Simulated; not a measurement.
# B3I: candidate structures, part 2 of 4

Which of 2 starting structures gives the lowest energy for B3I? Each is relaxed alike.

DFT PBE, scalar-relativistic, plane waves, PAW. The steps go on from the part before.

## 4. Relaxing cell and atoms (candidate A)

input.yaml

```yaml
crystal:
  lattice:
    - [4.577286115, 0.0, 0.0]
    - [0.0, 4.577286115, 0.0]
    - [0.0, 0.0, 4.577286115]
  atoms:
    - { symbol: B, position: [0.5, 0.0, 0.0] }
    - { symbol: B, position: [0.0, 0.5, 0.0] }
    - { symbol: B, position: [0.0, 0.0, 0.5] }
    - { symbol: I, position: [0.0, 0.0, 0.0] }
basis:
  ecutwfc: 420
kpoints:
  mp_grid: { grid: [10, 10, 10] }
hamiltonian:
  xc: pbe
scf:
  occupations: { method: gaussian, width: 0.1 }
output:
  forces: true
  stress: true
  eigenvalues: true
relax:
  adjacent_minimum: "off"
  f_tol: 0.01
  max_steps: 80
  cell: { stress_tol: 0.05 }
```

The run is started by

```bash
$ dft run input.yaml --threads 1 --pin off --max-ram 2560MiB --backend cpu --events-out ev --progress --plain --runs-dir out
```

The program printed, cut to the lines that bear on the results:

```text
Warning: RAYON_NUM_THREADS=1 ignored (pool sized by the plan → 1); use --threads N
[...]
Pseudopotentials: kind: paw
Pseudopotential: B, paw, valence charge 3, recommended cutoff 420 eV (normal), B.paw
Pseudopotential: I, paw, valence charge 17, recommended cutoff 420 eV (normal), I.paw
Functional definition: PBE
[...]
Crystal: 4 atoms, lattice volume = 95.901 Å³
[...]
--- Relaxed structure (1 steps of the walk, 1 accepted, 1 SCFs on fresh bases) ---
  F+E_penalty+E_count = -7966.64622139 eV   max|allowed force component| = 4.042e-31 eV/Å   (the final SCF, on the basis selected at the relaxed cell)
  cell:  # Å, volume = 95.9012 Å³
    - [4.577286115, 0.0, 0.0]
    - [0.0, 4.577286115, 0.0]
    - [0.0, 0.0, 4.577286115]
  atoms:
    - { symbol: B, position: [0.5, 0.0, 0.0] }
    - { symbol: B, position: [0.0, 0.5, 0.0] }
    - { symbol: B, position: [0.0, 0.0, 0.5] }
    - { symbol: I, position: [0.0, 0.0, 0.0] }
```

Run time: 10 s. Hardware: 1 thread of Arm Neoverse V2, shared host; peak memory 0.38 GiB.

The steps of the relaxation:

```
step  energy from step 1 (eV/cell)  largest force component (eV/Å)  pressure (GPa)  volume (Å³)
   1                        0.0000                          0.0000           -0.04        95.90
   2                        0.0000                          0.0000           -0.04        95.90
```

Step 1 is the start. Step 2 repeats the geometry before it on a plane-wave basis chosen anew for that cell, so its energy need not be comparable with the rows above.

|  | before | after | change |
| --- | --- | --- | --- |
| a (Å) | 4.577 | 4.577 | 0.0 % |
| b (Å) | 4.577 | 4.577 | 0.0 % |
| c (Å) | 4.577 | 4.577 | 0.0 % |
| volume (Å³/atom) | 23.98 | 23.98 | 0.0 % |
| shortest distance (Å) | 2.289 | 2.289 | 0.0 % |
| space group (0.01 Å) | Pm-3m | Pm-3m | same |

The run keeps the 48 symmetry operations of the start, so it could not have lowered the symmetry.

## 5. Candidate B: Cu3Au (L1_2) type (Pm-3m, No. 221)

Symmetry: Pm-3m, No. 221, cubic system. The conventional cell has a = 3.926 Å, b = 3.926 Å, c = 3.926 Å, α = 90.00°, β = 90.00°, γ = 90.00°. B (site symmetry 4/mmm) is surrounded by 8 B at 2.78 Å and 4 I at 2.78 Å. I (site symmetry m-3m) is surrounded by 12 B at 2.78 Å.

```
CELL_PARAMETERS angstrom
3.92618 0.00000 0.00000
0.00000 3.92618 0.00000
0.00000 0.00000 3.92618
ATOMIC_POSITIONS crystal
B 0.00000 0.50000 0.50000
B 0.50000 0.00000 0.50000
B 0.50000 0.50000 0.00000
I 0.00000 0.00000 0.00000
```

## 6. Quick check of gap, pressure and forces (candidate B)

input.yaml

```yaml
crystal:
  lattice:
    - [3.9261844436, 0.0, 0.0]
    - [0.0, 3.9261844436, 0.0]
    - [0.0, 0.0, 3.9261844436]
  atoms:
    - { symbol: B, position: [0.0, 0.5, 0.5] }
    - { symbol: B, position: [0.5, 0.0, 0.5] }
    - { symbol: B, position: [0.5, 0.5, 0.0] }
    - { symbol: I, position: [0.0, 0.0, 0.0] }
basis:
  ecutwfc: 420
kpoints:
  mp_grid: { grid: [6, 6, 6] }
hamiltonian:
  xc: pbe
scf:
  occupations: { method: gaussian, width: 0.1 }
  lower_state_search: "off"
output:
  forces: true
  stress: true
  eigenvalues: true
```

The run is started by

```bash
$ dft run input.yaml --threads 1 --pin off --max-ram 2560MiB --backend cpu --events-out ev --progress --plain --runs-dir out
```

The program printed, cut to the lines that bear on the results:

```text
[...]
SCF converged after 7 iterations
Free energy (F): -7969.442414 eV
[...]
E sigma→0 (E₀):  -7969.438509 eV
Entropy (-TS):   -0.007810 eV (-1.953 meV/atom)
Fermi energy:    9.106453 eV
[...]
--- Forces (eV/Å), atoms counted from 1 ---
  atom   1  B      0.00000000    -0.00000000    -0.00000000
  atom   2  B      0.00000000    -0.00000000     0.00000000
  atom   3  B      0.00000000    -0.00000000     0.00000000
[...]
--- Stress (GPa, compression-positive) ---
       -4.774256       0.000000       0.000000
       -0.000000      -4.774256      -0.000000
       -0.000000       0.000000      -4.774256
  P = ⅓ Tr σ = -4.7743 GPa (-47.743 kbar)
--- Band table (eV; the first three rows and the last of 20) ---
  k-point 0: bands = ["-38.0611", "-38.0611", "-38.0542", "-38.0542", "-38.0542", "-6.8119", "2.4868", "3.6142", "3.6142", "3.6142", "5.6613", "5.6613", "10.7695", "10.7695", "10.7695", "11.1195", "11.1195"]
[...]
```

Run time: 1.4 s. Hardware: 1 thread of Arm Neoverse V2, shared host; peak memory 0.29 GiB.

The probe gives pressure -4.8 GPa, largest force 0.00 eV/Å, gap on this mesh none (metal). With stress or forces this large, a rough relaxation on a coarse mesh goes ahead of the careful one.

## 7. Coarse relaxation (candidate B)

Changes to input.yaml since step 6:

```diff
@@ -13,3 +13,3 @@
 kpoints:
-  mp_grid: { grid: [6, 6, 6] }
+  mp_grid: { grid: [4, 4, 4] }
 hamiltonian:
@@ -23 +23,6 @@
   eigenvalues: true
+relax:
+  adjacent_minimum: "off"
+  f_tol: 0.04
+  max_steps: 70
+  cell: { stress_tol: 0.4 }
```

The run is started by

```bash
$ dft run input.yaml --threads 1 --pin off --max-ram 2560MiB --backend cpu --events-out ev --progress --plain --runs-dir out
```

The program printed:

```text
Warning: RAYON_NUM_THREADS=1 ignored (pool sized by the plan → 1); use --threads N
[... 9 set-up lines as earlier in the session ...]
Crystal: 4 atoms, lattice volume = 60.522 Å³
Basis set: ecut = 420 eV, 1213 PW (Γ), exchange–correlation on 54×54×54 points (8 copies of the dense FFT grid, shifted against one another)
Bands: 17, of which v1, the nominal top of the filled ones, is band 13 counted from 1 (12 counted from 0)
[... 1 set-up line as earlier in the session ...]
Space group: Pm-3m (ITA 221), of the structure as read, at distance tolerance 3.9e-5 Å
k-points: 10 of 64
[... 8 set-up lines as earlier in the session ...]
SCF iter   1: F=—  HF=-7969.463786 eV  |F-HF|=—  |Δ(HF+E_count)|=         —  Δρ=8.05e-3  dr2=9.26e-2  ethr=1.77e-3  ⟨swp⟩=5.3  Hψ=880  notcnv=0
preconditioner: auto → Resta (q_TF=auto, 2.370 Å⁻¹)  ε∞=7.4  [insulator: Δε(μ)=0.369 eV  Ē_g=7.528 eV  σ=0.100 eV  W_gap=0.88  n_scr=18 (ndim 8)  ℏωp=19.1 eV  f_vac=0.000  D(μ)=0.81/eV (n_scr^D=0)  ε∞_Penn≈7.4]
SCF iter   2: F=—  HF=-7969.440754 eV  |F-HF|=—  |Δ(HF+E_count)|=   2.30e-2  Δρ=3.85e-3  dr2=1.91e-2  ethr=3.56e-4  ⟨swp⟩=1.5  Hψ=264  notcnv=0  defer=1
SCF iter   3: F=—  HF=-7969.435564 eV  |F-HF|=—  |Δ(HF+E_count)|=   5.19e-3  Δρ=7.92e-4  dr2=4.85e-4  ethr=7.35e-5  ⟨swp⟩=2.0  Hψ=231  notcnv=0  defer=1
SCF iter   4: F=—  HF=-7969.435474 eV  |F-HF|=—  |Δ(HF+E_count)|=   9.05e-5  Δρ=1.93e-4  dr2=4.11e-5  ethr=1.86e-6  ⟨swp⟩=2.0  Hψ=296  notcnv=0  defer=1
SCF iter   5: F=—  HF=-7969.435451 eV  |F-HF|=—  |Δ(HF+E_count)|=   2.28e-5  Δρ=5.60e-5  dr2=2.43e-6  ethr=1.58e-7  ⟨swp⟩=2.1  Hψ=304  notcnv=0  defer=1
SCF iter   6: F=—  HF=-7969.435450 eV  |F-HF|=—  |Δ(HF+E_count)|=   4.11e-7  Δρ=1.83e-5  dr2=1.81e-7  ethr=9.33e-9  ⟨swp⟩=2.7  Hψ=312  notcnv=0  defer=1
SCF iter   7: F=-7969.435450 eV  HF=-7969.435450 eV  |F-HF|=5.28e-11  |Δ(HF+E_count)|=   3.35e-8  Δρ=2.05e-6  dr2=2.96e-9  ethr=3.85e-10  ⟨swp⟩=5.9  Hψ=830  notcnv=0
SCF 1 converged in 7 iterations: F = -7969.435450 eV  dr2 = 2.96e-9
relax step   1: F+E_penalty+E_count = -7969.43545028 eV  Δ(F+E_penalty+E_count) = +0.000e0 eV  max|allowed force component| = 1.319e-30 eV/Å  Δτ_max = 0.0000 Å  P = -2.298 GPa  Ω = 60.522 Å³  (7 SCF iters, dr2 threshold 1.00e-7 eV, accepted)
Crystal: 4 atoms, lattice volume = 56.294 Å³
Basis set: ecut = 420 eV, 1141 PW (Γ), exchange–correlation on 54×54×54 points (8 copies of the dense FFT grid, shifted against one another)
[... 2 set-up lines as earlier in the session ...]
iter 1 solved again at ethr=2.59e-4 eV; its pass at ethr=3.10e-3 eV (dr2=6.72e-2 eV) is discarded
SCF iter   1: F=—  HF=-7969.467240 eV  |F-HF|=—  |Δ(HF+E_count)|=         —  Δρ=7.34e-3  dr2=6.85e-2  ethr=2.59e-4  ⟨swp⟩=1.0  Hψ=1160  notcnv=0
preconditioner: auto → Kerker (q_TF=auto, 2.399 Å⁻¹)  [metal: Δε(μ)=0.142 eV  Ē_g=7.824 eV  σ=0.100 eV  W_gap=0.50  n_scr=18 (ndim 8)  ℏωp=19.8 eV  f_vac=0.000  D(μ)=2.92/eV (n_scr^D=26)]
SCF iter   2: F=—  HF=-7969.452186 eV  |F-HF|=—  |Δ(HF+E_count)|=   1.51e-2  Δρ=3.15e-3  dr2=1.33e-2  ethr=2.59e-4  ⟨swp⟩=1.9  Hψ=204  notcnv=0
SCF iter   3: F=—  HF=-7969.448642 eV  |F-HF|=—  |Δ(HF+E_count)|=   3.54e-3  Δρ=5.54e-4  dr2=2.72e-4  ethr=5.10e-5  ⟨swp⟩=2.1  Hψ=223  notcnv=0
SCF iter   4: F=—  HF=-7969.448661 eV  |F-HF|=—  |Δ(HF+E_count)|=   1.97e-5  Δρ=2.09e-4  dr2=3.30e-5  ethr=1.05e-6  ⟨swp⟩=2.1  Hψ=249  notcnv=0
SCF iter   5: F=—  HF=-7969.448657 eV  |F-HF|=—  |Δ(HF+E_count)|=   4.46e-6  Δρ=4.08e-5  dr2=1.70e-6  ethr=1.27e-7  ⟨swp⟩=2.4  Hψ=284  notcnv=0
SCF iter   6: F=-7969.448657 eV  HF=-7969.448657 eV  |F-HF|=6.39e-9  |Δ(HF+E_count)|=   1.22e-8  Δρ=9.16e-6  dr2=6.00e-8  ethr=1.54e-9  ⟨swp⟩=6.1  Hψ=829  notcnv=0
SCF 2 converged in 6 iterations: F = -7969.448657 eV  dr2 = 6.00e-8
relax step   2: F+E_penalty+E_count = -7969.44865669 eV  Δ(F+E_penalty+E_count) = -1.321e-2 eV  max|allowed force component| = 3.246e-31 eV/Å  Δτ_max = 0.0000 Å  P = +1.434 GPa  Ω = 56.294 Å³  energy of the carried Pulay correction = +2.360e-3 eV  (6 SCF iters, dr2 threshold 4.00e-7 eV, accepted)
Crystal: 4 atoms, lattice volume = 57.847 Å³
iter 1 solved again at ethr=3.40e-5 eV; its pass at ethr=3.10e-3 eV (dr2=8.84e-3 eV) is discarded
SCF iter   1: F=—  HF=-7969.458425 eV  |F-HF|=—  |Δ(HF+E_count)|=         —  Δρ=2.67e-3  dr2=9.11e-3  ethr=3.40e-5  ⟨swp⟩=1.4  Hψ=1154  notcnv=0
preconditioner: auto → Resta (q_TF=auto, 2.388 Å⁻¹)  ε∞=7.3  [insulator: Δε(μ)=0.191 eV  Ē_g=7.791 eV  σ=0.100 eV  W_gap=0.77  n_scr=18 (ndim 8)  ℏωp=19.5 eV  f_vac=0.000  D(μ)=1.31/eV (n_scr^D=6)  ε∞_Penn≈7.3]
SCF iter   2: F=—  HF=-7969.456041 eV  |F-HF|=—  |Δ(HF+E_count)|=   2.38e-3  Δρ=1.09e-3  dr2=1.40e-3  ethr=3.40e-5  ⟨swp⟩=2.2  Hψ=217  notcnv=0
SCF iter   3: F=—  HF=-7969.455643 eV  |F-HF|=—  |Δ(HF+E_count)|=   3.97e-4  Δρ=1.82e-4  dr2=1.21e-5  ethr=5.37e-6  ⟨swp⟩=2.0  Hψ=231  notcnv=0
SCF iter   4: F=—  HF=-7969.455646 eV  |F-HF|=—  |Δ(HF+E_count)|=   2.48e-6  Δρ=6.48e-5  dr2=1.67e-6  ethr=4.64e-8  ⟨swp⟩=2.0  Hψ=236  notcnv=0
SCF iter   5: F=-7969.455647 eV  HF=-7969.455647 eV  |F-HF|=3.94e-9  |Δ(HF+E_count)|=   7.63e-7  Δρ=7.86e-6  dr2=4.52e-8  ethr=1.54e-9  ⟨swp⟩=5.7  Hψ=802  notcnv=0
SCF 3 converged in 5 iterations: F = -7969.455647 eV  dr2 = 4.52e-8
relax step   3: F+E_penalty+E_count = -7969.45564666 eV  Δ(F+E_penalty+E_count) = -6.990e-3 eV  max|allowed force component| = 7.067e-31 eV/Å  Δτ_max = 0.0000 Å  P = +0.121 GPa  Ω = 57.847 Å³  energy of the carried Pulay correction = +1.474e-3 eV  (5 SCF iters, dr2 threshold 4.00e-7 eV, accepted)
[... 1 set-up line as earlier in the session ...]
iter 1 solved again at ethr=1.34e-7 eV; its pass at ethr=3.10e-3 eV (dr2=3.48e-5 eV) is discarded
SCF iter   1: F=—  HF=-7969.454638 eV  |F-HF|=—  |Δ(HF+E_count)|=         —  Δρ=4.54e-5  dr2=2.07e-7  ethr=1.34e-7  ⟨swp⟩=3.1  Hψ=1403  notcnv=0
preconditioner: auto → Resta (q_TF=auto, 2.388 Å⁻¹)  ε∞=7.3  [insulator: Δε(μ)=0.197 eV  Ē_g=7.772 eV  σ=0.100 eV  W_gap=0.77  n_scr=18 (ndim 8)  ℏωp=19.5 eV  f_vac=0.000  D(μ)=1.23/eV (n_scr^D=6)  ε∞_Penn≈7.3]
SCF iter   2: F=—  HF=-7969.454639 eV  |F-HF|=—  |Δ(HF+E_count)|=   6.55e-7  Δρ=2.40e-5  dr2=5.37e-8  ethr=7.95e-10  ⟨swp⟩=2.0  Hψ=301  notcnv=0
SCF iter   3: F=—  HF=-7969.454639 eV  |F-HF|=—  |Δ(HF+E_count)|=   3.43e-7  Δρ=4.79e-6  dr2=4.19e-9  ethr=2.06e-10  ⟨swp⟩=3.0  Hψ=317  notcnv=0
SCF iter   4: F=-7969.454639 eV  HF=-7969.454639 eV  |F-HF|=4.73e-11  |Δ(HF+E_count)|=   1.14e-8  Δρ=6.00e-7  dr2=1.92e-10  ethr=9.85e-12  ⟨swp⟩=4.7  Hψ=674  notcnv=0
SCF 4 converged in 4 iterations: F = -7969.454639 eV  dr2 = 1.92e-10
relax step   4: F+E_penalty+E_count = -7969.45463896 eV  Δ(F+E_penalty+E_count) = +1.008e-3 eV  max|allowed force component| = 8.936e-31 eV/Å  Δτ_max = 0.0000 Å  P = +0.095 GPa  Ω = 57.847 Å³  stress off target by 9.50e-2 GPa  SCF on the basis re-selected at this cell (its energy is not comparable with the rows above)  (4 SCF iters)
basis re-selected at this cell: Δ(F+E_penalty+E_count) = +1.008e-3 eV, ΔP = -0.026 GPa vs the last step (what re-selecting the basis moved, of the pressure what is left beyond the Pulay correction that the steps carried, after the strain that the cell walked since its last selection, with what the two solves' SCF thresholds leave and, on support functions, any second-order correction that the steps lacked; it is no measure of the basis error at this ecutwfc). This SCF's stress stands 9.50e-2 GPa from its target on what of the cell is left free (relax.cell.stress_tol is 4.00e-1 GPa) and its largest allowed force component is 8.94e-31 eV/Å (relax.f_tol is 4.00e-2 eV/Å): within both
SCF converged after 4 iterations
Free energy (F): -7969.454639 eV
Harris-Foulkes:  -7969.454639 eV  (|F-HF|=4.73e-11)
Internal energy: -7969.448470 eV  (E = F + TS)
E sigma→0 (E₀):  -7969.451555 eV
Entropy (-TS):   -0.006169 eV (-1.542 meV/atom)
Fermi energy:    9.629803 eV
--- Per-component energies (eV) ---
  E_band       = -315.403282
  E_kinetic    = 297.083380
  E_local      = -1878.424775  (includes V_loc(G=0)·N_el)
  E_nonlocal   = -45.700104
  E_hartree    = 979.989025
  E_xc         = -215.796806
  E_vxc        = -231.712324  (∫ρ·V_xc dr)
  E_paw        = -5047.079803  (= ΣΔE_a)
  E_vpaw       = -416.627277  (= ΣTr[D̂ρ^β])
  E_aug_tail   = 0.000037  (compensation charges beyond the density's cutoff)
  E_ewald      = -2059.519426
  E_smearing   = -0.006169  (= −TS)
  E_closure    = -0.000000  (closes the sum)
  Σ components = -7969.454639   (vs F -7969.454639, Δ=0.00e0)
--- Forces (eV/Å), atoms counted from 1 ---
  atom   1  B      0.00000000    -0.00000000     0.00000000
  atom   2  B      0.00000000     0.00000000     0.00000000
  atom   3  B      0.00000000     0.00000000     0.00000000
  atom   4  I      0.00000000     0.00000000    -0.00000000
  max |Σ_I F_I| component: 1.68e-30 eV/Å
--- Stress (GPa, compression-positive) ---
        0.095042      -0.000000      -0.000000
       -0.000000       0.095042       0.000000
       -0.000000       0.000000       0.095042
  P = ⅓ Tr σ = 0.0950 GPa (0.950 kbar)
--- Band table (eV; the first three rows and the last of 10) ---
  k-point 0: bands = ["-37.5620", "-37.5620", "-37.5561", "-37.5561", "-37.5561", "-6.5100", "3.1606", "4.0269", "4.0269", "4.0269", "6.3137", "6.3137", "11.5091", "11.5091", "11.5091", "11.7840", "11.7840"]
  k-point 1: bands = ["-37.5619", "-37.5607", "-37.5564", "-37.5564", "-37.5561", "-6.1826", "0.7513", "4.5169", "4.5169", "4.6346", "6.6905", "8.9375", "9.7923", "9.7923", "10.4526", "10.5373", "12.1410"]
  k-point 2: bands = ["-37.5619", "-37.5595", "-37.5567", "-37.5567", "-37.5561", "-5.7621", "-0.6902", "5.0904", "5.3047", "5.3047", "7.3316", "8.1184", "8.1184", "8.7535", "9.1539", "13.1586", "13.1586"]
  k-point 9: bands = ["-37.5582", "-37.5582", "-37.5572", "-37.5572", "-37.5572", "-4.4896", "2.2338", "2.2338", "2.2338", "4.0074", "4.0074", "4.0074", "5.5273", "14.7289", "14.7289", "14.7289", "14.9565"]
--- Relaxed structure (3 steps of the walk, 3 accepted, 1 SCFs on fresh bases) ---
  F+E_penalty+E_count = -7969.45463896 eV   max|allowed force component| = 8.936e-31 eV/Å   (the final SCF, on the basis selected at the relaxed cell)
  cell:  # Å, volume = 57.8468 Å³
    - [3.8674648231162725, 0.0, 3.851859888774472e-34]
    - [0.0, 3.8674648231162725, 1.2839532962581572e-34]
    - [3.851859888774472e-34, 1.2839532962581572e-34, 3.8674648231162725]
  atoms:
    - { symbol: B, position: [2.5548685425011555e-36, 0.5, 0.5] }
    - { symbol: B, position: [0.5, 3.8323028137550955e-37, 0.5] }
    - { symbol: B, position: [0.5, 0.5, -1.2774342712524487e-36] }
    - { symbol: I, position: [-5.620710793506581e-36, -1.277434271254222e-37, 1.788407979752106e-36] }
```

Run time: 3.6 s. Hardware: 1 thread of Arm Neoverse V2, shared host; peak memory 0.28 GiB.

Step by step:

| step | E - E(step 1) (eV/cell) | largest force component (eV/Å) | pressure (GPa) | volume (Å³) |
| --- | --- | --- | --- | --- |
| 1 | 0.0000 | 0.0000 | -2.30 | 60.52 |
| 2 | -0.0132 | 0.0000 | 1.43 | 56.29 |
| 3 | -0.0202 | 0.0000 | 0.12 | 57.85 |
| 4 | -0.0192 | 0.0000 | 0.10 | 57.85 |

Step 1 is the start. Step 4 repeats the geometry before it on a plane-wave basis chosen anew for that cell, so its energy need not be comparable with the rows above.

|  | before | after | change |
| --- | --- | --- | --- |
| a (Å) | 3.926 | 3.867 | -1.5 % |
| b (Å) | 3.926 | 3.867 | -1.5 % |
| c (Å) | 3.926 | 3.867 | -1.5 % |
| volume (Å³/atom) | 15.13 | 14.46 | -4.4 % |
| shortest distance (Å) | 2.776 | 2.735 | -1.5 % |
| space group (0.01 Å) | Pm-3m | Pm-3m | same |

Forces and stress were held to the start's 48 operations: a distortion of lower symmetry was not tested.

(Continued in part 3 of 4.)
